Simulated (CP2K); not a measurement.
# GFN1-xTB run of C2H2BF2 (SMILES [H]/[C]=C\B(F)F)

Aim: the vertical ionisation energy of C2H2BF2 at GFN1-xTB, from 2 runs. 

The calculation is run with CP2K 2026.2.

3 further runs of the same task are left out: 3 set aside as unsound or not needed.

## 1. Starting point

C2H2BF2 has 7 atoms, charge 0, and is taken as a doublet. SMILES: `[H]/[C]=C\B(F)F`. The coordinates come from a GFN2-xTB relaxation.

Bond lengths: C1–C2 1.301 Å, C2–B3 1.561 Å, B3–F4 1.317 Å, B3–F5 1.317 Å, C1–H6 1.068 Å, C2–H7 1.086 Å. Angles: C1–C2–B3 125.3°, C2–B3–F4 123.1°, C2–B3–F5 122.2°, F4–B3–F5 114.7°, C1–C2–H7 119.6°, B3–C2–H7 115.1°, C2–C1–H6 136.4°.

## 2. A single-point energy at GFN1-xTB

The input, molecule.inp:

```
&GLOBAL
    PROJECT_NAME molecule
    RUN_TYPE ENERGY
    PRINT_LEVEL MEDIUM
&END GLOBAL

&FORCE_EVAL
    METHOD QS
    &DFT
        CHARGE 0
        MULTIPLICITY 2
        LSD T
        &QS
            METHOD XTB
            EPS_DEFAULT 1.0E-10
            &XTB
                GFN_TYPE TBLITE
                &TBLITE
                    METHOD GFN1
                &END TBLITE
                CHECK_ATOMIC_CHARGES F
            &END XTB
        &END QS
        &POISSON
            PERIODIC NONE
            POISSON_SOLVER ANALYTIC
        &END POISSON
        &SCF
            SCF_GUESS ATOMIC
            EPS_SCF 1.0E-06
            MAX_SCF 150
            ADDED_MOS 4
            &DIAGONALIZATION
                ALGORITHM STANDARD
            &END DIAGONALIZATION
            &MIXING
                METHOD DIRECT_P_MIXING
                ALPHA 0.4
            &END MIXING
            &SMEAR ON
                METHOD FERMI_DIRAC
                ELECTRONIC_TEMPERATURE [K] 300
            &END SMEAR
        &END SCF
        &PRINT
            &MOMENTS
                PERIODIC F
                REFERENCE COM
                MAX_MOMENT 1
            &END MOMENTS
            &MO ON
                ENERGIES T
                OCCUPATION_NUMBERS T
                NDIGITS 6
                &EACH
                    QS_SCF 0
                &END EACH
                ADD_LAST NUMERIC
            &END MO
            &HIRSHFELD OFF
            &END HIRSHFELD
        &END PRINT
    &END DFT
    &SUBSYS
        &CELL
            ABC [angstrom] 13.5 11.6 12.8
            PERIODIC NONE
        &END CELL
        &COORD
            C      5.990585     6.024160     7.814595
            C      7.103235     6.120090     7.146425
            B      7.328785     5.600670     5.691955
            F      6.388745     5.008760     4.985405
            F      8.485705     5.723270     5.074805
            H      5.014295     5.629240     7.637515
            H      7.967475     6.591240     7.606365
        &END COORD
    &END SUBSYS
&END FORCE_EVAL
```

Command:

```sh
$ OMP_NUM_THREADS=1 cp2k.psmp molecule.inp > molecule.out
```

What it wrote, cut to the lines that bear on the results:

```text
CP2K| version string:                                       CP2K version 2026.2
[...]
 GLOBAL| Method name                                                        CP2K
[...]
 GLOBAL| Run type                                                         ENERGY
[...]
                             - Atoms:                                          7
[...]
                             - Spherical basis functions:                     24
[...]
 Number of electrons:                                                         14
[...]
  *** SCF run converged in    15 steps ***
[...]
  Fermi energy:                                                -0.37671601089145
[...]
 TB_DIPOLE| Moment [Debye]         -0.37930945       0.55423603       1.66464294
 TB_DIPOLE| Derivative [a.u.]       0.00000000       0.00000000       0.00000000
[...]
 ENERGY| Total FORCE_EVAL ( QS ) energy [hartree]            -16.969872661108965
[...]
```

Wall time 0.49 s (1 thread of Arm Neoverse N1, shared host); peak memory 0.14 GiB.

## 3. The singlet cation

The input, qs.inp:

```
&GLOBAL
 PROJECT qs
 RUN_TYPE ENERGY
 PRINT_LEVEL MEDIUM
&END GLOBAL

&FORCE_EVAL
 METHOD Quickstep
 &DFT
  CHARGE 1
  MULTIPLICITY 1
  # Quickstep
  &QS
   METHOD XTB
   EPS_DEFAULT 1.0E-10
   &XTB
    GFN_TYPE TBLITE
    &TBLITE
     METHOD GFN1
    &END TBLITE
    CHECK_ATOMIC_CHARGES F
   &END XTB
  &END QS
  # no periodic images
  &POISSON
   PERIODIC NONE
   POISSON_SOLVER ANALYTIC
  &END POISSON
  # self-consistent field
  &SCF
   SCF_GUESS ATOMIC
   EPS_SCF 1.0E-06
   MAX_SCF 150
   ADDED_MOS 4
   &DIAGONALIZATION
    ALGORITHM STANDARD
   &END DIAGONALIZATION
   &MIXING
    METHOD DIRECT_P_MIXING
    ALPHA 0.4
   &END MIXING
   &SMEAR ON
    METHOD FERMI_DIRAC
    ELECTRONIC_TEMPERATURE [K] 300
   &END SMEAR
  &END SCF
  # extra output
  &PRINT
   &MOMENTS
    PERIODIC F
    REFERENCE COM
    MAX_MOMENT 1
   &END MOMENTS
   &MO ON
    ENERGIES T
    OCCUPATION_NUMBERS T
    NDIGITS 6
    &EACH
     QS_SCF 0
    &END EACH
    ADD_LAST NUMERIC
   &END MO
   &HIRSHFELD OFF
   &END HIRSHFELD
  &END PRINT
 &END DFT
 &SUBSYS
  &CELL
   ABC [angstrom] 13.5 11.6 12.8
   PERIODIC NONE
  &END CELL
  &COORD
   C      5.990585     6.024160     7.814595
   C      7.103235     6.120090     7.146425
   B      7.328785     5.600670     5.691955
   F      6.388745     5.008760     4.985405
   F      8.485705     5.723270     5.074805
   H      5.014295     5.629240     7.637515
   H      7.967475     6.591240     7.606365
  &END COORD
 &END SUBSYS
&END FORCE_EVAL
```

Command:

```sh
$ OMP_NUM_THREADS=1 cp2k.psmp qs.inp > qs.out
```

What it wrote, cut to the lines that bear on the results:

```text
CP2K| version string:                                       CP2K version 2026.2
[...]
 GLOBAL| Method name                                                        CP2K
[...]
 GLOBAL| Run type                                                         ENERGY
[...]
                             - Atoms:                                          7
[...]
                             - Spherical basis functions:                     24
[...]
 Number of electrons:                                                         26
[...]
  *** SCF run converged in    17 steps ***
[...]
  Fermi energy:                                                -0.70094656581363
[...]
 TB_DIPOLE| Moment [Debye]         -2.15336356       1.70920489       5.93598386
 TB_DIPOLE| Derivative [a.u.]       0.00000000       0.00000000       0.00000000
[...]
 ENERGY| Total FORCE_EVAL ( QS ) energy [hartree]            -16.437450254301869
[...]
```

It took 0.47 s on 1 thread of Arm Neoverse N1, shared host; peak memory 0.14 GiB.

## 4. Summary of results

Level: GFN1-xTB.

| quantity | value |
| --- | --- |
| doublet C2H2BF2: total energy | -16.96987 Eh |
| doublet C2H2BF2: dipole moment (from atomic charges alone) | 1.80 D |
| doublet C2H2BF2: HOMO energy (highest over α and β) | -10.78 eV |
| doublet C2H2BF2: LUMO energy (lowest over α and β) | -9.72 eV |
| singlet cation: total energy | -16.43745 Eh |
| singlet cation: HOMO energy | -20.85 eV |
| singlet cation: LUMO energy | -18.18 eV |
| singlet cation: HOMO–LUMO gap | 2.67 eV |
| vertical ionisation energy (to the singlet cation) | 14.488 eV |

What this shows: Removing an electron at fixed nuclei costs 14.49 eV (1398 kJ/mol). Only the singlet of the ionised species was computed; a triplet could lie lower. No empirical shift is applied, and without it xTB methods put this difference several eV too high. The dipole (doublet C2H2BF2) comes from point charges on the atoms alone, without atomic dipoles, so it is partial.
